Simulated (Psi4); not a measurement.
# CHF3O3S (triflic acid): HF/6-31G(d) (spherical functions)

Aim: the energy change on altering one bond length of CHF3O3S (triflic acid) at HF/6-31G* (spherical functions), from 2 runs. 

Program for the calculation: Psi4 1.11.

2 further runs of the same task are left out: 2 set aside as unsound or not needed. Runs told in other sessions of the task aren't counted.

## Step 1: Starting point

The species is CHF3O3S (9 atoms), meant as a singlet with charge 0. SMILES: `O=S(=O)(O)C(F)(F)F`. The coordinates come from a PBE0-D4/def2-TZVP relaxation. This is one conformer, not always the lowest.

Bond lengths: O1–S2 1.422 Å, S2–O3 1.414 Å, S2–O4 1.577 Å, S2–C5 1.848 Å, C5–F6 1.327 Å, C5–F7 1.320 Å, C5–F8 1.319 Å, O4–H9 0.968 Å. Some angles: O1–S2–O3 123.8°, O1–S2–O4 109.3°, O1–S2–C5 106.8°, O3–S2–O4 107.4°, O3–S2–C5 107.2°, O4–S2–C5 99.5°, S2–C5–F6 109.4°, S2–C5–F7 108.8°, S2–C5–F8 110.4°, F6–C5–F7 109.4°.

## Step 2: Energy and forces at HF/6-31G(d) (spherical functions)

run.py reads:

```python
import numpy as np
from ase.calculators.psi4 import Psi4
from ase import Atoms

mol = Atoms(['O', 'S', 'O', 'O', 'C', 'F', 'F', 'F', 'H'], positions=[
    [1.462890, -0.581870, 0.985740],
    [0.298500, -0.778940, 0.194370],
    [0.144480, -1.837650, -0.729970],
    [-0.972740, -0.777950, 1.128120],
    [0.003130, 0.796730, -0.725230],
    [-0.076560, 1.801740, 0.138180],
    [1.014380, 1.004120, -1.547510],
    [-1.120920, 0.723830, -1.412290],
    [-0.753170, -0.350000, 1.968590],
])
calc = Psi4(atoms=mol, method='hf', basis='6-31G*', memory='2200MB', num_threads=1, charge=0, multiplicity=1, label='psi4-calc')
calc.psi4.set_options({'puream': True, 'e_convergence': 1e-09, 'd_convergence': 1e-08, 'scf_type': 'pk'})
mol.calc = calc

forces = mol.get_forces()
print(f'energy: {mol.get_potential_energy():.6f} eV')
print('forces / eV A^-1')
print(np.round(forces, 5))
```

Command:

```sh
$ python run.py
```

psi4-calc.dat:

```text
[...]
  Running in c1 symmetry.
[...]
  Nuclear repulsion =  572.265529984232899
[...]
  Multiplicity = 1
[...]
  Nalpha       = 37
  Nbeta        = 37
[...]
    Number of basis functions: 118
[...]
   @RHF iter   1:  -958.41792180261302    3.13758e-01   7.75318e-03 DIIS/ADIIS
[...]
   @RHF iter  13:  -958.76047349090675   -1.47793e-12   4.75543e-09 DIIS
[...]
    Orbital Energies [Eh]
    ---------------------
    Doubly Occupied:
       1A    -92.274416     2A    -26.389175     3A    -26.386454
       4A    -26.385983     5A    -20.681331     6A    -20.612319
       7A    -20.607534     8A    -11.569889     9A     -9.248045
      10A     -6.934393    11A     -6.933874    12A     -6.932537
      13A     -1.783943    14A     -1.685632    15A     -1.684624
      16A     -1.570683    17A     -1.446698    18A     -1.415776
      19A     -1.057474    20A     -0.949406    21A     -0.880882
      22A     -0.872276    23A     -0.868430    24A     -0.781746
      25A     -0.756457    26A     -0.748506    27A     -0.728098
      28A     -0.718731    29A     -0.706595    30A     -0.706171
      31A     -0.688741    32A     -0.668601    33A     -0.613214
      34A     -0.570437    35A     -0.550770    36A     -0.525740
[...]
  @RHF Final Energy:  -958.76047349090675
   => Energetics <=
    Nuclear Repulsion Energy =            572.2655299842328986
    One-Electron Energy =               -2465.1515459265137906
    Two-Electron Energy =                 934.1255424513741445
    Total Energy =                       -958.7604734909067474
[...]
 Multipole Moments:
 ------------------------------------------------------------------------------------
     Multipole            Electronic (a.u.)      Nuclear  (a.u.)        Total (a.u.)
 ------------------------------------------------------------------------------------
 L = 1.  Multiply by 2.5417464519 to convert [e a0] to [Debye]
 Dipole X            :         -0.2377402           -0.3310855           -0.5688258
 Dipole Y            :          4.4921139           -3.6910784            0.8010355
 Dipole Z            :         -3.3364823            4.1242084            0.7877261
 Magnitude           :                                                    1.2592589
[...]
  -Total Gradient:
     Atom            X                  Y                   Z
    ------   -----------------  -----------------  -----------------
       1        0.007115920422     0.001266823201     0.003410613656
       2        0.004443115994    -0.008982380654     0.010850781225
       3       -0.003050270042    -0.005001554787    -0.004483927745
       4       -0.010344241047    -0.008891802327    -0.009861113471
       5       -0.000069782119    -0.002137292185     0.001107448147
       6       -0.000976004249     0.015248699687     0.011803590776
       7        0.014016665457     0.002867452688    -0.011453867846
       8       -0.016200372714    -0.000596869496    -0.010392703851
       9        0.005064968297     0.006226923872     0.009019179110
[...]
```

Standard output:

```text
energy: -26089.201349 eV
forces / eV A^-1
[[-0.36592 -0.06514 -0.17538]
 [-0.22847  0.46189 -0.55797]
 [ 0.15685  0.25719  0.23057]
 [ 0.53192  0.45723  0.50708]
 [ 0.00359  0.1099  -0.05695]
 [ 0.05019 -0.78412 -0.60697]
 [-0.72077 -0.14745  0.58898]
 [ 0.83306  0.03069  0.53441]
 [-0.26045 -0.3202  -0.46378]]
```

Run time: 31 s. Hardware: 1 thread of Intel Xeon Platinum 8175M at 2.50GHz (Skylake/Cascade Lake), shared host; peak memory 0.57 GiB.

## Step 3: The distorted shape at the same level

input.inp reads:

```
memory 2.2 GB

molecule mol {
  0 1
  O      1.551503    -1.054580     1.261625
  S      0.387113    -1.251650     0.470255
  O      0.233093    -2.310360    -0.454085
  O     -0.884127    -1.250660     1.404005
  C      0.003130     0.796730    -0.725230
  F     -0.076560     1.801740     0.138180
  F      1.014380     1.004120    -1.547510
  F     -1.120920     0.723830    -1.412290
  H     -0.664557    -0.822710     2.244475
  units angstrom
  symmetry c1
}

set globals {
  basis         6-31G*
  puream        true
  e_convergence 1e-09
  d_convergence 1e-08
  scf_type      pk
}

energy_value, wavefunction = gradient('hf', return_wfn=True)
```

Command:

```sh
$ psi4 -i input.inp -o input.out -n 1
```

input.out, cut to the lines that bear on the results:

```text
[...]
  Running in c1 symmetry.
[...]
  Nuclear repulsion =  532.670547746391549
[...]
  Multiplicity = 1
[...]
  Nalpha       = 37
  Nbeta        = 37
[...]
    Number of basis functions: 118
[...]
   @RHF iter   1:  -958.33565119108164   -1.08038e-01   7.70148e-03 DIIS/ADIIS
[...]
   @RHF iter  13:  -958.68609564839858   -1.45519e-11   8.74507e-09 DIIS
[...]
  @RHF Final Energy:  -958.68609564839858
   => Energetics <=
    Nuclear Repulsion Energy =            532.6705477463915486
    One-Electron Energy =               -2386.4695116138354933
    Two-Electron Energy =                 895.1128682190453674
    Total Energy =                       -958.6860956483985774
[...]
 Multipole Moments:
 ------------------------------------------------------------------------------------
     Multipole            Electronic (a.u.)      Nuclear  (a.u.)        Total (a.u.)
 ------------------------------------------------------------------------------------
 L = 1.  Multiply by 2.5417464519 to convert [e a0] to [Debye]
 Dipole X            :         -0.3971957           -0.1558027           -0.5529985
 Dipole Y            :          5.3943847           -4.6261322            0.7682524
 Dipole Z            :         -3.8684085            4.6699284            0.8015199
 Magnitude           :                                                    1.2403440
[...]
  -Total Gradient:
     Atom            X                  Y                   Z
    ------   -----------------  -----------------  -----------------
       1        0.004890258635     0.001928603128     0.000183147087
       2        0.013448786061    -0.070408302382     0.047116478974
       3       -0.001537235998    -0.001646153945    -0.003199641358
       4       -0.007573155076    -0.006607399733    -0.011918705474
       5       -0.006581940441     0.028366130362    -0.018938010367
       6       -0.002840610121     0.027584558212     0.014063199098
       7        0.019229108335     0.009915299187    -0.019821505258
       8       -0.023375069936     0.005518211762    -0.017286650316
       9        0.004339858538     0.005349053404     0.009801687616
[...]
```

Run time: 28 s. Hardware: 1 thread of Intel Xeon Platinum 8175M at 2.50GHz (Skylake/Cascade Lake), shared host; peak memory 0.56 GiB.

## Step 4: Summary of results

Level: HF/6-31G* (spherical functions).

```
                                                         quantity          value
                                        first shape: total energy  -958.76047 Eh
                                       first shape: dipole moment         3.20 D
                                         first shape: HOMO energy      -14.00 eV
                                         first shape: LUMO energy        4.59 eV
                                       first shape: HOMO–LUMO gap       18.59 eV
                            first shape: largest force on an atom     0.993 eV/Å
                                    distorted shape: total energy  -958.68610 Eh
                                   distorted shape: dipole moment         3.15 D
                                     distorted shape: HOMO energy      -11.80 eV
                                     distorted shape: LUMO energy        1.12 eV
                                   distorted shape: HOMO–LUMO gap       12.92 eV
                        distorted shape: largest force on an atom     4.411 eV/Å
energy change with the S2–C5 bond stretched from 1.848 to 2.403 Å       2.024 eV
```

In words: With the S2–C5 bond stretched from 1.848 to 2.403 Å the energy rises by 2.02 eV (195 kJ/mol). The first shape isn't relaxed at this level, so the change isn't measured from a minimum. The largest force (first shape) is 0.99 eV/Å: the shape isn't a stationary point for this species at this level.
